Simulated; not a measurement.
# MgNi2Te3: further runs on a relaxed guess

This session takes a relaxed cell of MgNi2Te3 and sets out to compute bands, density of states and charges, tighten the relaxation and test it by its phonons.

Computed with an electronic-structure code (DFT PBE, scalar-relativistic, plane waves, PAW, unless a step's input says otherwise).

## Step 1: Starting point

It takes space group P6_3mc (No. 186, hexagonal). The conventional cell has a = 4.164 Å, b = 4.164 Å, c = 21.299 Å, α = 90.00°, β = 90.00°, γ = 120.00°. Around Mg (site symmetry 3m) lie 4 Te at 2.74 to 2.82 Å. Ni (site symmetry 3m) is surrounded by 4 Te at 2.50 to 2.51 Å. Ni (site symmetry 3m) has 4 Te at 2.49 to 2.55 Å in its first shell of neighbours. Around Te (site symmetry 3m) lie 4 Ni at 2.51 to 2.55 Å. Around Te (site symmetry 3m) lie 3 Ni at 2.50 Å and 1 Mg at 2.82 Å. Around Te (site symmetry 3m) lie 1 Ni at 2.49 Å and 3 Mg at 2.74 Å.

As a file:

```
Mg Ni Te
1.0
     4.16365    0.00000    0.00000
    -2.08182    3.60582    0.00000
     0.00000    0.00000   21.29898
Mg Ni Te
2 4 6
Cartesian
  0.0000 2.4039 7.2126
  2.0818 1.2019 17.8620
  0.0000 2.4039 0.0576
  0.0000 2.4039 14.0581
  2.0818 1.2019 3.4086
  2.0818 1.2019 10.7071
  0.0000 2.4039 2.5683
  0.0000 2.4039 10.0372
  0.0000 2.4039 16.5448
  2.0818 1.2019 5.8953
  2.0818 1.2019 13.2178
  2.0818 1.2019 20.6867
```

It is the end of an earlier relaxation with the same method, from a generated guess; it is a trial structure. At a tolerance of 0.05 Å it has space group P6_3mc (No. 186); it has 26.65 Å³/atom, an uncorrected energy of -0.21 eV/atom over the elements.

## Step 2: Static run: bands, density of states and charges

File input.yaml:

```yaml
crystal:
  lattice:
    - [4.1636463461, 0.0, 0.0]
    - [-2.0818231731, 3.6058235081, 0.0]
    - [0.0, 0.0, 21.2989823057]
  atoms:
    - { symbol: Mg, position: [0.3333333333, 0.6666666667, 0.3386335799] }
    - { symbol: Mg, position: [0.6666666667, 0.3333333333, 0.8386335799] }
    - { symbol: Ni, position: [0.3333333333, 0.6666666667, 0.0027057726] }
    - { symbol: Ni, position: [0.3333333333, 0.6666666667, 0.6600366621] }
    - { symbol: Ni, position: [0.6666666667, 0.3333333333, 0.1600366621] }
    - { symbol: Ni, position: [0.6666666667, 0.3333333333, 0.5027057726] }
    - { symbol: Te, position: [0.3333333333, 0.6666666667, 0.1205833529] }
    - { symbol: Te, position: [0.3333333333, 0.6666666667, 0.4712538317] }
    - { symbol: Te, position: [0.3333333333, 0.6666666667, 0.7767868782] }
    - { symbol: Te, position: [0.6666666667, 0.3333333333, 0.2767868782] }
    - { symbol: Te, position: [0.6666666667, 0.3333333333, 0.6205833529] }
    - { symbol: Te, position: [0.6666666667, 0.3333333333, 0.9712538317] }
basis:
  ecutwfc: 420
kpoints:
  mp_grid: { grid: [12, 12, 2] }
  band_path:
    path:
      - [[0.0, 0.0, 0.0], [0.5, 0.0, 0.0], [0.33333333, 0.33333333, 0.0], [0.0, 0.0, 0.0], [0.0, 0.0, 0.5], [0.5, 0.0, 0.5], [0.33333333, 0.33333333, 0.5], [0.0, 0.0, 0.5]]
      - [[0.5, 0.0, 0.5], [0.5, 0.0, 0.0]]
      - [[0.33333333, 0.33333333, 0.5], [0.33333333, 0.33333333, 0.0]]
    npoints: 10
hamiltonian:
  xc: pbe
scf:
  occupations: { method: gaussian, width: 0.1 }
  n_extra_bands: 30
output:
  forces: true
  stress: true
  eigenvalues: true
  populations: true
  dos: { projected: true, de: 0.02, nscf_kmesh: { grid: [15, 15, 3] } }
  bader: false
  write_density: true
  write_potential: true
  elf: true
  volumetric_format: npy
```

Command:

```
$ dft run input.yaml --threads 4 --pin off --max-ram 8192MiB --backend cpu --events-out ev --progress --plain --runs-dir out
```

The program printed:

```text
Warning: RAYON_NUM_THREADS=4 ignored (pool sized by the plan → 4); use --threads N
scf.n_extra_bands = 30 over 94 filled bands (N_el = 188.0): the run solves 124 bands
Engine: dft, aarch64-unknown-linux-gnu
Pseudopotentials: kind: paw
Pseudopotential: Mg, paw, valence charge 10, recommended cutoff 420 eV (normal), Mg.paw
Pseudopotential: Ni, paw, valence charge 18, recommended cutoff 420 eV (normal), Ni.paw
Pseudopotential: Te, paw, valence charge 16, recommended cutoff 420 eV (normal), Te.paw
Functional definition: PBE
  parameter kappa = 0.804
  parameter beta = 0.06672455060314922
  exchange = pbe_x(kappa = kappa, mu = beta*pi^2/3)
  correlation = pbe_c(beta = beta)
Crystal: 12 atoms, lattice volume = 319.770 Å³
Basis set: ecut = 420 eV, 6185 PW (Γ), exchange–correlation on 60×60×288 points (8 copies of the dense FFT grid, shifted against one another)
Bands: 124, of which v1, the nominal top of the filled ones, is band 94 counted from 1 (93 counted from 0)
Symmetry: 12 space group operations
Space group: P63mc (ITA 186), of the structure as read, at distance tolerance 6.8e-5 Å
k-points: 38 of 288
Non-local potential: Mg, projectors of the file, l = 0: 3, l = 1: 2, l = 2: 1
Non-local potential: Ni, projectors of the file, l = 0: 3, l = 1: 2, l = 2: 3, l = 3: 1
Non-local potential: Te, projectors of the file, l = 0: 2, l = 1: 2, l = 2: 2, l = 3: 2
PAW form: soft (Blöchl's): semilocal exchange-correlation on the pseudo side does not see the compensation charge
PAW one-centre angular grid: Mg, 110 points (default); XC on 64 Gauss nodes
PAW one-centre angular grid: Ni, 590 points (default); XC on 64 Gauss nodes
PAW one-centre angular grid: Te, 590 points (default); XC on 64 Gauss nodes
Initial density: superposition of atomic densities (neutral atoms: chi_scale 0, normalization atom), corrected by the library's trained network
Initial wavefunctions: pseudopotential atomic-orbital guess
Functional: x = pbe(κ = 0.804, μ = 0.2195149727645171), c = pbe(β = 0.06672455060314922)
SCF iter   1: F=—  HF=-69088.833301 eV  |F-HF|=—  |Δ(HF+E_count)|=         —  Δρ=4.66e-3  dr2=9.09e-2  ethr=1.77e-3  ⟨swp⟩=5.5  Hψ=17710  notcnv=0  defer=655
preconditioner: auto → LDOS  [metal: Δε(μ)=0.037 eV  Ē_g=8.924 eV  σ=0.100 eV  W_gap=0.21  n_scr=94 (ndim 8)  ℏωp=18.6 eV  f_vac=0.091  D(μ)=10.08/eV (n_scr^D=82)  β→1.0]
SCF iter   2: F=—  HF=-69088.824925 eV  |F-HF|=—  |Δ(HF+E_count)|=   8.38e-3  Δρ=1.74e-3  dr2=6.56e-3  ethr=4.84e-5  ⟨swp⟩=2.2  Hψ=7290  notcnv=0  defer=687
SCF iter   3: F=—  HF=-69088.824749 eV  |F-HF|=—  |Δ(HF+E_count)|=   1.76e-4  Δρ=1.34e-3  dr2=5.57e-3  ethr=3.49e-6  ⟨swp⟩=2.0  Hψ=7395  notcnv=0  defer=687
SCF iter   4: F=—  HF=-69088.824107 eV  |F-HF|=—  |Δ(HF+E_count)|=   6.41e-4  Δρ=3.00e-4  dr2=2.33e-4  ethr=2.96e-6  ⟨swp⟩=2.4  Hψ=5347  notcnv=0  defer=687
SCF iter   5: F=—  HF=-69088.824127 eV  |F-HF|=—  |Δ(HF+E_count)|=   1.97e-5  Δρ=6.29e-5  dr2=1.15e-5  ethr=1.24e-7  ⟨swp⟩=2.1  Hψ=5193  notcnv=0  defer=687
SCF iter   6: F=—  HF=-69088.823826 eV  |F-HF|=—  |Δ(HF+E_count)|=   3.01e-4  Δρ=1.08e-4  dr2=3.47e-5  ethr=6.13e-9  ⟨swp⟩=2.0  Hψ=7451  notcnv=0  defer=687
SCF iter   7: F=—  HF=-69088.823824 eV  |F-HF|=—  |Δ(HF+E_count)|=   1.66e-6  Δρ=2.78e-5  dr2=3.70e-6  ethr=6.13e-9  ⟨swp⟩=2.0  Hψ=4827  notcnv=0  defer=687
SCF iter   8: F=—  HF=-69088.823824 eV  |F-HF|=—  |Δ(HF+E_count)|=   1.95e-7  Δρ=7.05e-6  dr2=1.23e-7  ethr=1.97e-9  ⟨swp⟩=2.0  Hψ=5071  notcnv=0  defer=687
SCF iter   9: F=—  HF=-69088.823824 eV  |F-HF|=—  |Δ(HF+E_count)|=   3.42e-8  Δρ=5.83e-6  dr2=1.10e-7  ethr=5.32e-11  ⟨swp⟩=17.9  Hψ=40503  notcnv=0
SCF iter  10: F=-69088.823824 eV  HF=-69088.823824 eV  |F-HF|=3.92e-8  |Δ(HF+E_count)|=   2.49e-9  Δρ=3.56e-6  dr2=4.09e-8  ethr=5.32e-11  ⟨swp⟩=7.0  Hψ=24079  notcnv=0
SCF 1 converged in 10 iterations: F = -69088.823824 eV  dr2 = 4.09e-8
NSCF: frozen V_eff on 93 k-points
NSCF: frozen V_eff on 54 k-points
SCF converged after 10 iterations
Free energy (F): -69088.823824 eV
Harris-Foulkes:  -69088.823824 eV  (|F-HF|=3.92e-8)
Internal energy: -69088.773552 eV  (E = F + TS)
E sigma→0 (E₀):  -69088.798688 eV
Entropy (-TS):   -0.050273 eV (-4.189 meV/atom)
Fermi energy:    8.031944 eV
--- Per-component energies (eV) ---
  E_band       = -4108.479320
  E_kinetic    = 2366.637523
  E_local      = -33880.348388  (includes V_loc(G=0)·N_el)
  E_nonlocal   = 899.336639
  E_hartree    = 16059.351168
  E_xc         = -1136.548538
  E_vxc        = -1128.736153  (∫ρ·V_xc dr)
  E_paw        = -35104.022809  (= ΣΔE_a)
  E_vpaw       = -4484.063280  (= ΣTr[D̂ρ^β])
  E_aug_tail   = 0.000847  (compensation charges beyond the density's cutoff)
  E_ewald      = -18293.179993
  E_smearing   = -0.050273  (= −TS)
  E_closure    = -0.000000  (closes the sum)
  Σ components = -69088.823824   (vs F -69088.823824, Δ=0.00e0)
--- Forces (eV/Å), atoms counted from 1 ---
  atom   1  Mg    -0.00000000    -0.00000000    -0.00615442
  atom   2  Mg     0.00000000     0.00000000    -0.00615442
  atom   3  Ni     0.00000000     0.00000000     0.00286187
  atom   4  Ni     0.00000000     0.00000000     0.00218685
  atom   5  Ni    -0.00000000    -0.00000000     0.00218685
  atom   6  Ni    -0.00000000     0.00000000     0.00286187
  atom   7  Te    -0.00000000    -0.00000000    -0.00106541
  atom   8  Te    -0.00000000    -0.00000000     0.00675723
  atom   9  Te     0.00000000    -0.00000000    -0.00455543
  atom  10  Te     0.00000000     0.00000000    -0.00455543
  atom  11  Te     0.00000000     0.00000000    -0.00106541
  atom  12  Te    -0.00000000     0.00000000     0.00675723
  max |Σ_I F_I| component: 6.14e-5 eV/Å
--- Stress (GPa, compression-positive) ---
        0.015178      -0.000000      -0.000000
       -0.000000       0.015178      -0.000000
       -0.000000      -0.000000       0.002707
  P = ⅓ Tr σ = 0.0110 GPa (0.110 kbar)
--- Band table (eV; the first three rows and the last of 38) ---
  k-point 0: bands = ["-94.8010", "-94.8010", "-94.7131", "-94.7131", "-67.7000", "-67.7000", "-55.2611", "-55.2611", "-55.1981", "-55.1981", "-55.1981", "-55.1981", "-55.1533", "-55.1533", "-55.1533", "-55.1533", "-55.0863", "-55.0863", "-34.4611", "-34.4611", "-34.4611", "-34.4611", "-34.4423", "-34.4423", "-28.8868", "-28.8867", "-28.8737", "-28.8737", "-28.8737", "-28.8737", "-28.8564", "-28.8564", "-28.8564", "-28.8564", "-28.6145", "-28.6145", "-28.6144", "-28.6144", "-28.5940", "-28.5940", "-28.5894", "-28.5894", "-28.5894", "-28.5894", "-27.9861", "-27.9861", "-27.9670", "-27.9670", "-27.9670", "-27.9670", "-27.9359", "-27.9359", "-27.9359", "-27.9359", "-4.0245", "-3.9867", "-3.4853", "-3.3553", "-2.9906", "-2.8865", "3.1979", "3.7591", "3.8088", "4.7543", "5.0605", "5.0968", "5.0968", "5.0970", "5.0970", "5.2256", "5.2256", "5.2257", "5.2257", "5.4285", "6.5164", "6.5164", "6.5248", "6.5248", "6.5806", "6.5806", "6.5904", "6.5904", "7.1228", "7.4814", "7.8596", "7.8596", "7.8752", "7.8752", "8.2191", "8.9283", "8.9283", "8.9842", "8.9842", "9.1924", "9.5816", "9.5816", "9.6280", "9.6280", "10.6290", "11.4088", "11.5201", "11.8484", "11.9253", "12.0856", "12.5254", "13.1884", "13.5919", "13.5919", "13.7007", "13.7007", "13.7704", "13.7704", "14.1858", "14.1858", "14.4586", "14.4586", "14.5131", "14.8662", "14.8662", "15.4826", "16.0795", "16.1426", "16.1426", "16.6045"]
  k-point 1: bands = ["-94.8010", "-94.8010", "-94.7131", "-94.7131", "-67.7000", "-67.7000", "-55.2611", "-55.2611", "-55.1981", "-55.1981", "-55.1981", "-55.1981", "-55.1533", "-55.1533", "-55.1533", "-55.1533", "-55.0863", "-55.0863", "-34.4611", "-34.4611", "-34.4611", "-34.4611", "-34.4423", "-34.4423", "-28.8868", "-28.8868", "-28.8737", "-28.8737", "-28.8737", "-28.8737", "-28.8564", "-28.8564", "-28.8564", "-28.8564", "-28.6145", "-28.6145", "-28.6145", "-28.6145", "-28.5940", "-28.5940", "-28.5894", "-28.5894", "-28.5894", "-28.5894", "-27.9861", "-27.9861", "-27.9670", "-27.9670", "-27.9670", "-27.9670", "-27.9359", "-27.9359", "-27.9359", "-27.9359", "-4.0068", "-4.0068", "-3.4251", "-3.4251", "-2.9327", "-2.9327", "3.3570", "3.3570", "4.3423", "4.3423", "5.0969", "5.0969", "5.0969", "5.0969", "5.2257", "5.2257", "5.2257", "5.2257", "5.3045", "5.3045", "6.5203", "6.5203", "6.5203", "6.5203", "6.5858", "6.5858", "6.5858", "6.5858", "7.2589", "7.2589", "7.8673", "7.8673", "7.8673", "7.8673", "8.6869", "8.6869", "8.9555", "8.9555", "8.9555", "8.9555", "9.6057", "9.6057", "9.6057", "9.6057", "11.2255", "11.2255", "11.4561", "11.4561", "11.9922", "11.9922", "12.9350", "12.9350", "13.6196", "13.6196", "13.6196", "13.6196", "13.9611", "13.9611", "13.9611", "13.9611", "14.7028", "14.7028", "14.7028", "14.7028", "14.9147", "14.9147", "16.3264", "16.3264", "16.3264", "16.3264"]
  k-point 2: bands = ["-94.8010", "-94.8010", "-94.7131", "-94.7131", "-67.7000", "-67.7000", "-55.2611", "-55.2611", "-55.1981", "-55.1981", "-55.1981", "-55.1981", "-55.1533", "-55.1533", "-55.1533", "-55.1533", "-55.0863", "-55.0863", "-34.4611", "-34.4611", "-34.4611", "-34.4611", "-34.4423", "-34.4423", "-28.8867", "-28.8867", "-28.8737", "-28.8737", "-28.8737", "-28.8737", "-28.8565", "-28.8565", "-28.8563", "-28.8563", "-28.6145", "-28.6145", "-28.6143", "-28.6143", "-28.5939", "-28.5939", "-28.5894", "-28.5894", "-28.5894", "-28.5894", "-27.9860", "-27.9860", "-27.9671", "-27.9671", "-27.9670", "-27.9670", "-27.9359", "-27.9359", "-27.9358", "-27.9358", "-3.9776", "-3.9408", "-3.4443", "-3.3188", "-2.9539", "-2.8541", "3.2544", "3.7866", "3.8332", "4.7240", "4.9241", "5.0254", "5.0480", "5.1085", "5.1087", "5.1558", "5.2336", "5.2338", "5.2915", "5.4367", "6.4639", "6.4740", "6.5067", "6.5155", "6.5769", "6.5789", "6.5836", "6.5891", "7.1222", "7.4551", "7.5599", "7.5625", "7.7803", "7.7987", "8.1865", "8.5466", "8.7115", "8.7974", "8.8640", "9.1431", "9.1757", "9.2123", "9.4723", "9.5304", "10.9574", "11.7933", "11.8681", "11.9476", "12.2069", "12.4764", "12.7264", "13.3291", "13.4117", "13.4748", "13.6585", "13.7192", "13.8903", "13.9315", "13.9424", "14.1811", "14.4035", "14.4535", "14.7045", "14.7788", "15.1158", "15.3956", "15.7203", "15.9698", "16.2087", "16.2749"]
  k-point 37: bands = ["-94.8010", "-94.8010", "-94.7131", "-94.7131", "-67.6999", "-67.6999", "-55.2611", "-55.2611", "-55.1982", "-55.1982", "-55.1981", "-55.1981", "-55.1534", "-55.1534", "-55.1534", "-55.1534", "-55.0863", "-55.0863", "-34.4616", "-34.4616", "-34.4615", "-34.4615", "-34.4423", "-34.4423", "-28.8855", "-28.8855", "-28.8744", "-28.8744", "-28.8739", "-28.8739", "-28.8555", "-28.8555", "-28.8554", "-28.8554", "-28.6141", "-28.6141", "-28.6140", "-28.6140", "-28.5925", "-28.5925", "-28.5897", "-28.5897", "-28.5895", "-28.5895", "-27.9848", "-27.9848", "-27.9677", "-27.9677", "-27.9673", "-27.9673", "-27.9346", "-27.9346", "-27.9346", "-27.9346", "-2.9137", "-2.9137", "-2.7821", "-2.7821", "-2.2785", "-2.2785", "3.5697", "3.5697", "3.7205", "3.7205", "4.2390", "4.2390", "4.3542", "4.3542", "4.6187", "4.6187", "5.1181", "5.1181", "5.2083", "5.2083", "5.3547", "5.3547", "5.6837", "5.6837", "6.4184", "6.4184", "6.5308", "6.5308", "6.6532", "6.6532", "6.8005", "6.8005", "6.8861", "6.8861", "7.0150", "7.0150", "7.3043", "7.3043", "7.3607", "7.3607", "7.5451", "7.5451", "7.8701", "7.8701", "11.1894", "11.1894", "11.7270", "11.7270", "12.6576", "12.6576", "13.3833", "13.3833", "14.0102", "14.0102", "15.2278", "15.2278", "15.3162", "15.3162", "15.3821", "15.3821", "15.6325", "15.6325", "16.3259", "16.3259", "16.5974", "16.5974", "16.7989", "16.7989", "17.0384", "17.0384"]
--- Löwdin populations: 12 sites ---
  site symbol       q [e]
     0     Mg      8.7204
     1     Mg      8.7204
     2     Ni     17.5910
     3     Ni     17.5719
     4     Ni     17.5719
     5     Ni     17.5910
     6     Te     16.1023
     7     Te     16.4115
     8     Te     16.9039
     9     Te     16.9039
    10     Te     16.1023
    11     Te     16.4115
  spilling = 0.007436 (of n_electrons = 188.000000)
```

Run time: 4.5 min. Hardware: 4 threads of Arm Neoverse V1, shared host; peak memory 2.8 GiB.

Site by site:

| atom | Löwdin electrons |
| --- | --- |
| Mg1 | 8.72 |
| Mg2 | 8.72 |
| Ni3 | 17.59 |
| Ni4 | 17.57 |
| Ni5 | 17.57 |
| Ni6 | 17.59 |
| Te7 | 16.10 |
| Te8 | 16.41 |
| Te9 | 16.90 |
| Te10 | 16.90 |
| Te11 | 16.10 |
| Te12 | 16.41 |

The Löwdin counts miss 1.40 of the 188 electrons, which the atomic orbitals do not span, so they are no charges.

bands.tsv at the labelled points (eV, zero at the Fermi level; the bands nearest the Fermi level):

| point | band 92 | band 93 | band 94 | band 95 | band 96 | band 97 | band 98 | band 99 |
| --- | --- | --- | --- | --- | --- | --- | --- | --- |
| Γ | 0.95 | 0.95 | 1.16 | 1.55 | 1.55 | 1.60 | 1.60 | 2.60 |
| M | -0.52 | -0.46 | -0.39 | -0.21 | 0.10 | 0.26 | 0.36 | 2.58 |
| K | -0.75 | -0.71 | -0.63 | -0.42 | -0.42 | -0.22 | -0.22 | 2.97 |
| Γ | 0.95 | 0.95 | 1.16 | 1.55 | 1.55 | 1.60 | 1.60 | 2.60 |
| A | 0.92 | 0.92 | 0.92 | 1.57 | 1.57 | 1.57 | 1.57 | 3.19 |
| L | -0.52 | -0.46 | -0.46 | -0.06 | -0.06 | 0.31 | 0.31 | 2.85 |
| H | -0.73 | -0.67 | -0.67 | -0.49 | -0.49 | -0.16 | -0.16 | 3.16 |
| A | 0.92 | 0.92 | 0.92 | 1.57 | 1.57 | 1.57 | 1.57 | 3.19 |
| L | -0.52 | -0.46 | -0.46 | -0.06 | -0.06 | 0.31 | 0.31 | 2.85 |
| M | -0.52 | -0.46 | -0.39 | -0.21 | 0.10 | 0.26 | 0.36 | 2.58 |
| H | -0.73 | -0.67 | -0.67 | -0.49 | -0.49 | -0.16 | -0.16 | 3.16 |
| K | -0.75 | -0.71 | -0.63 | -0.42 | -0.42 | -0.22 | -0.22 | 2.97 |

States per cell in windows of 1 eV, from dos.tsv and pdos.tsv (zero at the Fermi level):

```
from  to  total  Ni 4s  Ni 3d  Te 5p
  -4  -3   9.60   0.23   2.08   6.51
  -3  -2  15.41   0.10   6.50   8.49
  -2  -1  20.78   0.12  17.51   2.45
  -1   0  14.73   0.14   8.82   4.84
   0   1   7.22   0.05   3.16   3.47
   1   2   0.87   0.00   0.32   0.51
   2   3   0.61   0.07   0.01   0.06
   3   4   6.43   0.55   0.15   0.91
   4   5   7.21   1.12   0.14   0.82
   5   6   9.37   1.01   0.13   0.71
```

Below -4 eV lie 127 or so more states.

Density in a lattice plane of the grid's cell (edges 4.16 and 21.30 Å, at 0.333 of the third edge), which holds Mg and Ni and Te.

Values in e/Å³, 12 rows by 6 columns:
```
 0.07  0.03  0.07  0.27  0.49  0.27
 0.11  0.11  0.11  0.90 27.53  0.89
 0.14  0.22  0.14  0.06  0.04  0.06
 0.17  0.15  0.17  0.35  0.58  0.35
 0.11  0.04  0.11  0.52  1.56  0.52
 0.24  0.22  0.24  2.40 53.95  2.38
 0.07  0.10  0.07  0.04  0.04  0.04
 0.11  0.07  0.11  0.24  0.34  0.24
 0.14  0.04  0.14  0.87  4.85  0.87
 0.17  0.13  0.17  2.24 48.26  2.22
 0.11  0.15  0.11  0.06  0.06  0.06
 0.24  0.18  0.24  0.77  3.65  0.76
```
Columns run along the first of these edges and rows up along the second, over one cell in 6 and 12 even steps from the bottom left corner. Atoms in the plane (fractional): Mg at (0.67, 0.84), Ni at (0.67, 0.16), Ni at (0.67, 0.50), Te at (0.67, 0.28), Te at (0.67, 0.62), Te at (0.67, 0.97).

ELF in the same plane.

Values, 12 rows by 6 columns:
```
0.34 0.06 0.34 0.75 0.74 0.75
0.54 0.58 0.54 0.22 0.22 0.22
0.57 0.63 0.57 0.16 0.04 0.16
0.30 0.14 0.30 0.56 0.49 0.56
0.37 0.07 0.37 0.52 0.42 0.52
0.44 0.58 0.44 0.25 0.70 0.25
0.34 0.52 0.34 0.11 0.08 0.11
0.53 0.09 0.53 0.68 0.55 0.68
0.57 0.06 0.57 0.49 0.20 0.49
0.30 0.45 0.30 0.25 0.66 0.25
0.37 0.51 0.37 0.13 0.08 0.13
0.44 0.17 0.45 0.50 0.25 0.50
```
Columns run along the first of these edges and rows up along the second, over one cell in 6 and 12 even steps from the bottom left corner. Atoms in the plane (fractional): Mg at (0.67, 0.84), Ni at (0.67, 0.16), Ni at (0.67, 0.50), Te at (0.67, 0.28), Te at (0.67, 0.62), Te at (0.67, 0.97).

Both are smooth fields of the valence electrons: close to the nuclei they are not physical.

Maxima of ELF outside the ion cores: 0.86 on the Mg–Te line, 1.4 Å from Mg; 0.64 beside Te, off the lines to its neighbours, 1.3 Å from Te.

(Continued in part 2 of 3.)
